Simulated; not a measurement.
# Au2S: what a guessed cell relaxes into, part 3 of 4

The task: take a trial cell of Au2S to zero force and stress.

DFT PBE, scalar-relativistic, plane waves, PAW.

## Step 6: Full relaxation

The end of the coarse run is made exact in the group found at a tolerance of 0.06 Å and reduced to its primitive cell.

input.yaml

```yaml
crystal:
  lattice:
    - [4.6158873426, 0.0, 0.0]
    - [-2.3079436713, 3.9974756997, 0.0]
    - [0.0, 0.0, 3.9883881991]
  atoms:
    - { symbol: S, position: [0.0, 0.0, 0.5] }
    - { symbol: Au, position: [0.3333333333, 0.6666666667, 0.5] }
    - { symbol: Au, position: [0.6666666667, 0.3333333333, 0.5] }
basis:
  ecutwfc: 420
kpoints:
  mp_grid: { grid: [12, 12, 12] }
hamiltonian:
  xc: pbe
scf:
  occupations: { method: gaussian, width: 0.1 }
output:
  forces: true
  stress: true
  eigenvalues: true
  write_density: true
  write_potential: true
  elf: true
  volumetric_format: npy
relax:
  adjacent_minimum: "off"
  f_tol: 0.01
  max_steps: 80
  cell: { stress_tol: 0.05 }
```

Launch:

```bash
$ dft run input.yaml --threads 1 --pin off --max-ram 2048MiB --backend cpu --events-out ev --progress --plain --runs-dir out
```

Output:

```text
Warning: RAYON_NUM_THREADS=1 ignored (pool sized by the plan → 1); use --threads N
Engine: dft, aarch64-unknown-linux-gnu
Pseudopotentials: kind: paw
Pseudopotential: S, paw, valence charge 6, recommended cutoff 420 eV (normal), S.paw
Pseudopotential: Au, paw, valence charge 19, recommended cutoff 420 eV (normal), Au.paw
Functional definition: PBE
  parameter kappa = 0.804
  parameter beta = 0.06672455060314922
  exchange = pbe_x(kappa = kappa, mu = beta*pi^2/3)
  correlation = pbe_c(beta = beta)
Crystal: 3 atoms, lattice volume = 73.593 Å³
Basis set: ecut = 420 eV, 1459 PW (Γ), exchange–correlation on 64×64×54 points (8 copies of the dense FFT grid, shifted against one another)
Bands: 27, of which v1, the nominal top of the filled ones, is band 22 counted from 1 (21 counted from 0)
Symmetry: 24 space group operations
Space group: P6/mmm (ITA 191), of the structure as read, at distance tolerance 4.2e-5 Å
k-points: 133 of 1728
Non-local potential: S, projectors of the file, l = 0: 2, l = 1: 2, l = 2: 2
Non-local potential: Au, projectors of the file, l = 0: 3, l = 1: 2, l = 2: 2, l = 3: 1
PAW form: soft (Blöchl's): semilocal exchange-correlation on the pseudo side does not see the compensation charge
PAW one-centre angular grid: S, 110 points (default); XC on 64 Gauss nodes
PAW one-centre angular grid: Au, 590 points (default); XC on 64 Gauss nodes
Initial density: superposition of atomic densities (neutral atoms: chi_scale 0, normalization atom), corrected by the library's trained network
Initial wavefunctions: pseudopotential atomic-orbital guess
Functional: x = pbe(κ = 0.804, μ = 0.2195149727645171), c = pbe(β = 0.06672455060314922)
SCF iter   1: F=—  HF=-27199.410753 eV  |F-HF|=—  |Δ(HF+E_count)|=         —  Δρ=3.09e-3  dr2=9.72e-3  ethr=1.77e-3  ⟨swp⟩=5.5  Hψ=15376  notcnv=0
preconditioner: auto → LDOS  [metal: Δε(μ)=0.016 eV  Ē_g=8.795 eV  σ=0.100 eV  W_gap=0.09  n_scr=20 (ndim 8)  ℏωp=22.9 eV  f_vac=0.168  D(μ)=1.08/eV (n_scr^D=8)  β→1.0]
SCF iter   2: F=—  HF=-27199.410656 eV  |F-HF|=—  |Δ(HF+E_count)|=   9.67e-5  Δρ=1.27e-3  dr2=9.96e-4  ethr=2.21e-5  ⟨swp⟩=2.0  Hψ=6601  notcnv=0  defer=2
SCF iter   3: F=—  HF=-27199.410598 eV  |F-HF|=—  |Δ(HF+E_count)|=   5.83e-5  Δρ=8.75e-4  dr2=6.07e-4  ethr=2.26e-6  ⟨swp⟩=2.0  Hψ=6154  notcnv=0  defer=2
SCF iter   4: F=—  HF=-27199.410440 eV  |F-HF|=—  |Δ(HF+E_count)|=   1.58e-4  Δρ=2.73e-4  dr2=6.39e-5  ethr=1.38e-6  ⟨swp⟩=2.2  Hψ=4909  notcnv=0  defer=2
SCF iter   5: F=—  HF=-27199.410377 eV  |F-HF|=—  |Δ(HF+E_count)|=   6.29e-5  Δρ=6.29e-5  dr2=3.52e-6  ethr=1.45e-7  ⟨swp⟩=2.1  Hψ=4993  notcnv=0  defer=2
SCF iter   6: F=-27199.410376 eV  HF=-27199.410376 eV  |F-HF|=5.62e-8  |Δ(HF+E_count)|=   8.91e-7  Δρ=8.86e-6  dr2=6.60e-8  ethr=2.27e-10  ⟨swp⟩=10.1  Hψ=26618  notcnv=0
SCF 1 converged in 6 iterations: F = -27199.410376 eV  dr2 = 6.60e-8
relax step   1: F+E_penalty+E_count = -27199.41037593 eV  Δ(F+E_penalty+E_count) = +0.000e0 eV  max|allowed force component| = 7.941e-17 eV/Å  Δτ_max = 0.0000 Å  P = -0.026 GPa  Ω = 73.593 Å³  (6 SCF iters, dr2 threshold 1.00e-7 eV, accepted)
Crystal: 3 atoms, lattice volume = 73.807 Å³
Initial density: handed on by an earlier stage of this run
Initial wavefunctions: those handed on with the density
iter 1 solved again at ethr=1.80e-7 eV; its pass at ethr=3.10e-3 eV (dr2=7.93e-5 eV) is discarded
SCF iter   1: F=—  HF=-27199.410692 eV  |F-HF|=—  |Δ(HF+E_count)|=         —  Δρ=1.96e-4  dr2=4.23e-5  ethr=1.80e-7  ⟨swp⟩=3.0  Hψ=18280  notcnv=0
preconditioner: auto → LDOS  [metal: Δε(μ)=0.015 eV  Ē_g=8.815 eV  σ=0.100 eV  W_gap=0.08  n_scr=20 (ndim 8)  ℏωp=22.9 eV  f_vac=0.163  D(μ)=1.09/eV (n_scr^D=8)  β→1.0]
SCF iter   2: F=—  HF=-27199.410644 eV  |F-HF|=—  |Δ(HF+E_count)|=   4.81e-5  Δρ=2.01e-4  dr2=3.10e-5  ethr=9.61e-8  ⟨swp⟩=2.8  Hψ=7354  notcnv=0
SCF iter   3: F=—  HF=-27199.410635 eV  |F-HF|=—  |Δ(HF+E_count)|=   8.72e-6  Δρ=3.83e-5  dr2=1.13e-6  ethr=7.04e-8  ⟨swp⟩=2.8  Hψ=6224  notcnv=0
SCF iter   4: F=-27199.410635 eV  HF=-27199.410635 eV  |F-HF|=3.13e-10  |Δ(HF+E_count)|=   3.19e-7  Δρ=4.37e-6  dr2=1.31e-8  ethr=1.29e-10  ⟨swp⟩=7.0  Hψ=24434  notcnv=0
SCF 2 converged in 4 iterations: F = -27199.410635 eV  dr2 = 1.31e-8
relax step   2: F+E_penalty+E_count = -27199.41063451 eV  Δ(F+E_penalty+E_count) = -2.586e-4 eV  max|allowed force component| = 7.748e-17 eV/Å  Δτ_max = 0.0000 Å  P = +0.070 GPa  Ω = 73.807 Å³  energy of the carried Pulay correction = -2.501e-5 eV  (4 SCF iters, dr2 threshold 5.67e-8 eV, accepted)
Crystal: 3 atoms, lattice volume = 75.427 Å³
Basis set: ecut = 420 eV, 1471 PW (Γ), exchange–correlation on 64×64×54 points (8 copies of the dense FFT grid, shifted against one another)
iter 1 solved again at ethr=4.34e-6 eV; its pass at ethr=3.10e-3 eV (dr2=1.91e-3 eV) is discarded
SCF iter   1: F=—  HF=-27199.412143 eV  |F-HF|=—  |Δ(HF+E_count)|=         —  Δρ=1.28e-3  dr2=2.03e-3  ethr=4.34e-6  ⟨swp⟩=1.6  Hψ=19885  notcnv=0
preconditioner: auto → LDOS  [metal: Δε(μ)=0.006 eV  Ē_g=8.811 eV  σ=0.100 eV  W_gap=0.03  n_scr=20 (ndim 8)  ℏωp=22.6 eV  f_vac=0.189  D(μ)=1.16/eV (n_scr^D=8)  β→1.0]
SCF iter   2: F=—  HF=-27199.411980 eV  |F-HF|=—  |Δ(HF+E_count)|=   1.63e-4  Δρ=1.44e-3  dr2=1.58e-3  ethr=4.34e-6  ⟨swp⟩=2.2  Hψ=6385  notcnv=0
SCF iter   3: F=—  HF=-27199.411521 eV  |F-HF|=—  |Δ(HF+E_count)|=   4.59e-4  Δρ=2.05e-4  dr2=3.66e-5  ethr=3.59e-6  ⟨swp⟩=2.3  Hψ=5688  notcnv=0
SCF iter   4: F=—  HF=-27199.411512 eV  |F-HF|=—  |Δ(HF+E_count)|=   8.91e-6  Δρ=2.72e-5  dr2=4.07e-7  ethr=8.33e-8  ⟨swp⟩=2.1  Hψ=5495  notcnv=0
SCF iter   5: F=-27199.411512 eV  HF=-27199.411512 eV  |F-HF|=7.35e-10  |Δ(HF+E_count)|=   2.19e-7  Δρ=3.36e-6  dr2=6.18e-9  ethr=1.15e-10  ⟨swp⟩=9.9  Hψ=25399  notcnv=0
SCF 3 converged in 5 iterations: F = -27199.411512 eV  dr2 = 6.18e-9
relax step   3: F+E_penalty+E_count = -27199.41151189 eV  Δ(F+E_penalty+E_count) = -8.774e-4 eV  max|allowed force component| = 1.862e-16 eV/Å  Δτ_max = 0.0000 Å  P = +0.215 GPa  Ω = 75.427 Å³  energy of the carried Pulay correction = -2.471e-4 eV  (5 SCF iters, dr2 threshold 5.04e-8 eV, accepted)
Crystal: 3 atoms, lattice volume = 77.428 Å³
Basis set: ecut = 420 eV, 1521 PW (Γ), exchange–correlation on 64×64×54 points (8 copies of the dense FFT grid, shifted against one another)
iter 1 solved again at ethr=5.76e-6 eV; its pass at ethr=3.10e-3 eV (dr2=2.53e-3 eV) is discarded
SCF iter   1: F=—  HF=-27199.412790 eV  |F-HF|=—  |Δ(HF+E_count)|=         —  Δρ=1.45e-3  dr2=2.70e-3  ethr=5.76e-6  ⟨swp⟩=1.6  Hψ=19866  notcnv=0
preconditioner: auto → LDOS  [metal: Δε(μ)=0.006 eV  Ē_g=8.783 eV  σ=0.100 eV  W_gap=0.03  n_scr=20 (ndim 8)  ℏωp=22.3 eV  f_vac=0.211  D(μ)=1.20/eV (n_scr^D=8)  β→1.0]
SCF iter   2: F=—  HF=-27199.412586 eV  |F-HF|=—  |Δ(HF+E_count)|=   2.04e-4  Δρ=1.65e-3  dr2=2.12e-3  ethr=5.76e-6  ⟨swp⟩=2.0  Hψ=6139  notcnv=0
SCF iter   3: F=—  HF=-27199.411979 eV  |F-HF|=—  |Δ(HF+E_count)|=   6.08e-4  Δρ=2.19e-4  dr2=4.42e-5  ethr=4.81e-6  ⟨swp⟩=2.3  Hψ=5661  notcnv=0
SCF iter   4: F=—  HF=-27199.411981 eV  |F-HF|=—  |Δ(HF+E_count)|=   2.04e-6  Δρ=3.01e-5  dr2=5.02e-7  ethr=1.00e-7  ⟨swp⟩=2.1  Hψ=5568  notcnv=0
SCF iter   5: F=-27199.411981 eV  HF=-27199.411981 eV  |F-HF|=1.46e-10  |Δ(HF+E_count)|=   3.11e-7  Δρ=3.86e-6  dr2=7.82e-9  ethr=4.42e-10  ⟨swp⟩=10.5  Hψ=25842  notcnv=0
SCF 4 converged in 5 iterations: F = -27199.411981 eV  dr2 = 7.82e-9
relax step   4: F+E_penalty+E_count = -27199.41198097 eV  Δ(F+E_penalty+E_count) = -4.691e-4 eV  max|allowed force component| = 4.048e-17 eV/Å  Δτ_max = 0.0000 Å  P = +0.158 GPa  Ω = 77.428 Å³  energy of the carried Pulay correction = -5.248e-4 eV  (5 SCF iters, dr2 threshold 1.95e-7 eV, accepted)
Crystal: 3 atoms, lattice volume = 78.611 Å³
Basis set: ecut = 420 eV, 1557 PW (Γ), exchange–correlation on 64×64×54 points (8 copies of the dense FFT grid, shifted against one another)
iter 1 solved again at ethr=2.01e-6 eV; its pass at ethr=3.10e-3 eV (dr2=8.86e-4 eV) is discarded
SCF iter   1: F=—  HF=-27199.412240 eV  |F-HF|=—  |Δ(HF+E_count)|=         —  Δρ=8.09e-4  dr2=8.50e-4  ethr=2.01e-6  ⟨swp⟩=2.1  Hψ=19291  notcnv=0
preconditioner: auto → LDOS  [metal: Δε(μ)=0.006 eV  Ē_g=8.757 eV  σ=0.100 eV  W_gap=0.03  n_scr=20 (ndim 8)  ℏωp=22.2 eV  f_vac=0.220  D(μ)=1.22/eV (n_scr^D=8)  β→1.0]
SCF iter   2: F=—  HF=-27199.412182 eV  |F-HF|=—  |Δ(HF+E_count)|=   5.85e-5  Δρ=9.21e-4  dr2=6.62e-4  ethr=1.93e-6  ⟨swp⟩=2.8  Hψ=7542  notcnv=0
SCF iter   3: F=—  HF=-27199.411987 eV  |F-HF|=—  |Δ(HF+E_count)|=   1.94e-4  Δρ=1.17e-4  dr2=1.31e-5  ethr=1.51e-6  ⟨swp⟩=2.3  Hψ=5753  notcnv=0
SCF iter   4: F=—  HF=-27199.411972 eV  |F-HF|=—  |Δ(HF+E_count)|=   1.51e-5  Δρ=1.71e-5  dr2=1.57e-7  ethr=2.98e-8  ⟨swp⟩=2.0  Hψ=5330  notcnv=0
SCF iter   5: F=-27199.411972 eV  HF=-27199.411972 eV  |F-HF|=3.20e-10  |Δ(HF+E_count)|=   1.02e-7  Δρ=2.14e-6  dr2=2.48e-9  ethr=2.76e-10  ⟨swp⟩=9.7  Hψ=24732  notcnv=0
SCF 5 converged in 5 iterations: F = -27199.411972 eV  dr2 = 2.48e-9
relax step   5: F+E_penalty+E_count = -27199.41197238 eV  Δ(F+E_penalty+E_count) = +8.585e-6 eV  max|allowed force component| = 1.843e-16 eV/Å  Δτ_max = 0.0000 Å  P = +0.037 GPa  Ω = 78.611 Å³  energy of the carried Pulay correction = -6.889e-4 eV  (5 SCF iters, dr2 threshold 1.21e-7 eV, accepted)
Crystal: 3 atoms, lattice volume = 78.442 Å³
Basis set: ecut = 420 eV, 1533 PW (Γ), exchange–correlation on 64×64×54 points (8 copies of the dense FFT grid, shifted against one another)
iter 1 solved again at ethr=6.15e-8 eV; its pass at ethr=3.10e-3 eV (dr2=2.71e-5 eV) is discarded
SCF iter   1: F=—  HF=-27199.412013 eV  |F-HF|=—  |Δ(HF+E_count)|=         —  Δρ=1.26e-4  dr2=1.92e-5  ethr=6.15e-8  ⟨swp⟩=3.0  Hψ=18378  notcnv=0
preconditioner: auto → LDOS  [metal: Δε(μ)=0.004 eV  Ē_g=8.745 eV  σ=0.100 eV  W_gap=0.02  n_scr=20 (ndim 8)  ℏωp=22.2 eV  f_vac=0.219  D(μ)=1.21/eV (n_scr^D=8)  β→1.0]
SCF iter   2: F=—  HF=-27199.412012 eV  |F-HF|=—  |Δ(HF+E_count)|=   4.93e-7  Δρ=1.35e-4  dr2=1.45e-5  ethr=4.36e-8  ⟨swp⟩=3.0  Hψ=7955  notcnv=0
SCF iter   3: F=—  HF=-27199.412005 eV  |F-HF|=—  |Δ(HF+E_count)|=   7.44e-6  Δρ=2.07e-5  dr2=3.62e-7  ethr=3.29e-8  ⟨swp⟩=2.4  Hψ=5783  notcnv=0
SCF iter   4: F=—  HF=-27199.412002 eV  |F-HF|=—  |Δ(HF+E_count)|=   3.01e-6  Δρ=2.61e-6  dr2=4.11e-9  ethr=1.97e-11  ⟨swp⟩=6.7  Hψ=23799  notcnv=0
SCF iter   5: F=-27199.412002 eV  HF=-27199.412002 eV  |F-HF|=0.00e0  |Δ(HF+E_count)|=   2.65e-9  Δρ=3.04e-7  dr2=9.50e-11  ethr=9.34e-12  ⟨swp⟩=5.2  Hψ=19626  notcnv=0
SCF 6 converged in 5 iterations: F = -27199.412002 eV  dr2 = 9.50e-11
relax step   6: F+E_penalty+E_count = -27199.41200191 eV  Δ(F+E_penalty+E_count) = -2.952e-5 eV  max|allowed force component| = 1.527e-16 eV/Å  Δτ_max = 0.0000 Å  P = +0.008 GPa  Ω = 78.442 Å³  energy of the carried Pulay correction = -6.693e-4 eV  (5 SCF iters, dr2 threshold 8.68e-9 eV, accepted)
Basis set: ecut = 420 eV, 1533 PW (Γ), exchange–correlation on 64×64×60 points (8 copies of the dense FFT grid, shifted against one another)
Initial wavefunctions: pseudopotential atomic-orbital guess (no wavefunctions were taken with the density)
iter 1 solved again at ethr=1.25e-7 eV; its pass at ethr=3.10e-3 eV (dr2=5.50e-5 eV) is discarded
SCF iter   1: F=—  HF=-27199.399627 eV  |F-HF|=—  |Δ(HF+E_count)|=         —  Δρ=7.94e-4  dr2=1.24e-5  ethr=1.25e-7  ⟨swp⟩=3.8  Hψ=24778  notcnv=0
preconditioner: auto → LDOS  [metal: Δε(μ)=0.004 eV  Ē_g=8.745 eV  σ=0.100 eV  W_gap=0.02  n_scr=20 (ndim 8)  ℏωp=22.2 eV  f_vac=0.221  D(μ)=1.21/eV (n_scr^D=8)  β→1.0]
SCF iter   2: F=—  HF=-27199.412835 eV  |F-HF|=—  |Δ(HF+E_count)|=   1.32e-2  Δρ=3.63e-5  dr2=7.99e-7  ethr=2.83e-8  ⟨swp⟩=2.7  Hψ=5757  notcnv=0
SCF iter   3: F=—  HF=-27199.412838 eV  |F-HF|=—  |Δ(HF+E_count)|=   3.10e-6  Δρ=1.66e-5  dr2=2.32e-7  ethr=1.82e-9  ⟨swp⟩=2.5  Hψ=6104  notcnv=0
SCF iter   4: F=—  HF=-27199.412838 eV  |F-HF|=—  |Δ(HF+E_count)|=   1.36e-7  Δρ=8.68e-6  dr2=5.25e-8  ethr=5.28e-10  ⟨swp⟩=2.1  Hψ=6088  notcnv=0
SCF iter   5: F=—  HF=-27199.412838 eV  |F-HF|=—  |Δ(HF+E_count)|=   6.27e-9  Δρ=3.28e-6  dr2=7.77e-9  ethr=1.19e-10  ⟨swp⟩=2.4  Hψ=5565  notcnv=0
SCF iter   6: F=—  HF=-27199.412838 eV  |F-HF|=—  |Δ(HF+E_count)|=   1.67e-9  Δρ=7.82e-7  dr2=4.36e-10  ethr=1.77e-11  ⟨swp⟩=2.2  Hψ=5254  notcnv=0
SCF iter   7: F=-27199.412838 eV  HF=-27199.412838 eV  |F-HF|=3.64e-12  |Δ(HF+E_count)|=  1.86e-10  Δρ=9.61e-8  dr2=6.29e-12  ethr=1.00e-12  ⟨swp⟩=4.8  Hψ=18770  notcnv=0
SCF 7 converged in 7 iterations: F = -27199.412838 eV  dr2 = 6.29e-12
relax step   7: F+E_penalty+E_count = -27199.41283836 eV  Δ(F+E_penalty+E_count) = -8.365e-4 eV  max|allowed force component| = 1.581e-16 eV/Å  Δτ_max = 0.0000 Å  P = +0.015 GPa  Ω = 78.442 Å³  stress off target by 3.01e-2 GPa  SCF on the basis re-selected at this cell (its energy is not comparable with the rows above)  (7 SCF iters)
basis re-selected at this cell: Δ(F+E_penalty+E_count) = -8.365e-4 eV, ΔP = +0.008 GPa vs the last step (what re-selecting the basis moved, of the pressure what is left beyond the Pulay correction that the steps carried, after the strain that the cell walked since its last selection, with what the two solves' SCF thresholds leave and, on support functions, any second-order correction that the steps lacked; it is no measure of the basis error at this ecutwfc). The dense FFT grid was sized anew with the basis: this SCF ran on 32×32×30 points, the steps before it on 32×32×27, so part of this shift can come from that change (see relax.cell in the input reference). This SCF's stress stands 3.01e-2 GPa from its target on what of the cell is left free (relax.cell.stress_tol is 5.00e-2 GPa) and its largest allowed force component is 1.58e-16 eV/Å (relax.f_tol is 1.00e-2 eV/Å): within both
SCF converged after 7 iterations
Free energy (F): -27199.412838 eV
Harris-Foulkes:  -27199.412838 eV  (|F-HF|=3.64e-12)
Internal energy: -27199.406770 eV  (E = F + TS)
E sigma→0 (E₀):  -27199.409804 eV
Entropy (-TS):   -0.006068 eV (-2.023 meV/atom)
Fermi energy:    8.540560 eV
--- Per-component energies (eV) ---
  E_band       = -837.143525
  E_kinetic    = 1314.313914
  E_local      = -6403.040565  (includes V_loc(G=0)·N_el)
  E_nonlocal   = 177.818165
  E_hartree    = 2718.815786
  E_xc         = -550.505919
  E_vxc        = -634.192378  (∫ρ·V_xc dr)
  E_paw        = -20014.475593  (= ΣΔE_a)
  E_vpaw       = -729.677234  (= ΣTr[D̂ρ^β])
  E_aug_tail   = 0.002806  (compensation charges beyond the density's cutoff)
  E_ewald      = -4442.335365
  E_smearing   = -0.006068  (= −TS)
  E_closure    = 0.000000  (closes the sum)
  Σ components = -27199.412838   (vs F -27199.412838, Δ=0.00e0)
--- Forces (eV/Å), atoms counted from 1 ---
  atom   1  S     -0.00000000    -0.00000000     0.00000000
  atom   2  Au    -0.00000000    -0.00000000     0.00000000
  atom   3  Au    -0.00000000     0.00000000    -0.00000000
  max |Σ_I F_I| component: 9.25e-18 eV/Å
--- Stress (GPa, compression-positive) ---
        0.008212      -0.000000       0.000000
        0.000000       0.008212       0.000000
        0.000000       0.000000       0.030070
  P = ⅓ Tr σ = 0.0155 GPa (0.155 kbar)
--- Band table (eV; the first three rows and the last of 133) ---
  k-point 0: bands = ["-96.4107", "-96.3898", "-48.0996", "-48.0996", "-47.9016", "-47.9016", "-47.6156", "-47.5759", "-4.6787", "2.5241", "2.5241", "4.2571", "4.2571", "4.4830", "4.6411", "4.6411", "5.6065", "6.0037", "6.0037", "6.0243", "6.9581", "9.6989", "9.6989", "12.7612", "12.7612", "14.0671", "15.3282"]
  k-point 1: bands = ["-96.4107", "-96.3898", "-48.0996", "-48.0996", "-47.9016", "-47.9016", "-47.6156", "-47.5759", "-4.6735", "2.5267", "2.5267", "4.2579", "4.2579", "4.4909", "4.6339", "4.6339", "5.6322", "5.9992", "5.9992", "6.0424", "6.9119", "9.7019", "9.7019", "12.7915", "12.7915", "14.0998", "14.6124"]
  k-point 2: bands = ["-96.4107", "-96.3898", "-48.0996", "-48.0996", "-47.9015", "-47.9015", "-47.6157", "-47.5759", "-4.6590", "2.5339", "2.5339", "4.2601", "4.2601", "4.5120", "4.6141", "4.6141", "5.6997", "5.9870", "5.9870", "6.0925", "6.7983", "9.7101", "9.7101", "12.8755", "12.8755", "13.8393", "14.1986"]
  k-point 132: bands = ["-96.4002", "-96.4002", "-48.1203", "-48.0010", "-48.0010", "-47.8806", "-47.5961", "-47.5961", "-4.0910", "2.6441", "2.6441", "3.5014", "3.6774", "4.1568", "4.1568", "5.0145", "5.0145", "6.2084", "6.2084", "6.3714", "6.9429", "7.5631", "12.2626", "12.2626", "13.0896", "13.0896", "14.3265"]
--- Relaxed structure (6 steps of the walk, 6 accepted, 1 SCFs on fresh bases) ---
  F+E_penalty+E_count = -27199.41283836 eV   max|allowed force component| = 1.581e-16 eV/Å   (the final SCF, on the basis selected at the relaxed cell)
  cell:  # Å, volume = 78.4425 Å³
    - [4.611040969997362, 3.3234779697198105e-33, -5.729623929243777e-18]
    - [-2.305520484998681, 3.993278617908555, 2.864811964621889e-18]
    - [-4.950719714013019e-18, 3.054971567360913e-34, 4.2601284531346275]
  atoms:
    - { symbol: S, position: [-9.62964972193618e-35, 4.483291316805616e-35, 0.49999999999999994] }
    - { symbol: Au, position: [0.3333333333333332, 0.6666666666666664, 0.49999999999999994] }
    - { symbol: Au, position: [0.6666666666666665, 0.3333333333333332, 0.49999999999999994] }
```

Wall time 89 s (1 thread of Arm Neoverse V2, shared host); peak memory 0.49 GiB.

The steps of the relaxation:

```csv
step,E - E(step 1) (eV/cell),largest force component (eV/Å),pressure (GPa),volume (Å³)
1,0.0000,0.0000,-0.03,73.59
2,-0.0003,0.0000,0.07,73.81
3,-0.0011,0.0000,0.22,75.43
4,-0.0016,0.0000,0.16,77.43
5,-0.0016,0.0000,0.04,78.61
6,-0.0016,0.0000,0.01,78.44
7,-0.0025,0.0000,0.02,78.44
```

Step 1 is the start. Step 7 repeats the geometry before it on a plane-wave basis chosen anew for that cell, so its energy need not be comparable with the rows above.

|  | before | after | change |
| --- | --- | --- | --- |
| a (Å) | 4.616 | 4.611 | -0.1 % |
| b (Å) | 4.616 | 4.611 | -0.1 % |
| c (Å) | 3.988 | 4.260 | +6.8 % |
| volume (Å³/atom) | 24.53 | 26.15 | +6.6 % |
| shortest distance (Å) | 2.665 | 2.662 | -0.1 % |
| space group (0.01 Å) | P6/mmm | P6/mmm | same |

Forces and stress were held to the start's 24 operations: a distortion of lower symmetry was not tested.

Density in a lattice plane of the grid's cell (edges 4.61 and 4.61 Å, at 0.500 of the third edge), which holds S and Au.

Ten even steps from ' ' (0.00 e/Å³) to '@' (14.32 e/Å³):
```
                                                
                                                
                ..::::::..                      
            ..::--====--::..                    
          ..--++**##**++--..                    
        ..::++##@@@@##==::                      
        ::==##@@@@%%**--..                      
      ..::++##%%##**--..                        
      ..::==++++==--..              ....        
      ....::--::....          ....::--::....    
          ....              ..--==++++==::..    
                          ..--**##%%##++::..    
                        ..--**%%@@@@##==::      
                        ::==##@@@@##++::..      
                      ..--++**##**++--..        
                      ..::--====--::..          
                        ..::::::..              
                                                
                                                
                                                
```
Columns run along the first of these edges and rows up along the second, over one cell in 24 and 20 even steps from the bottom left corner. Atoms in the plane (fractional): S at (1.00, 0.00), Au at (0.33, 0.67), Au at (0.67, 0.33).

ELF in the same plane.

Ten even steps from '0' (0.00) to '9' (0.77):
```
037996422333332234799620
589974323444433235899744
998643345566543235899988
975323466777653235799999
643235678887653234678887
322356789987643233445544
223467899986532222333332
233567898875433223333322
334567777654333334444333
333456665433333456665433
333344443333345677776543
222333332233457889876533
223333322223568999876432
344554433234678998765322
678887643235678887653234
999999753235677766432357
988999853234566554334689
544799853233444432347998
002699743223333322469973
003898632233333223689830
```
Columns run along the first of these edges and rows up along the second, over one cell in 24 and 20 even steps from the bottom left corner. Atoms in the plane (fractional): S at (1.00, 0.00), Au at (0.33, 0.67), Au at (0.67, 0.33).

Both are smooth fields of the valence electrons: close to the nuclei they are not physical.

The highest ELF values outside the cores: 0.95 beside S, off the lines to its neighbours, 1.0 Å from S.

(Part 3 of 4 ends here.)
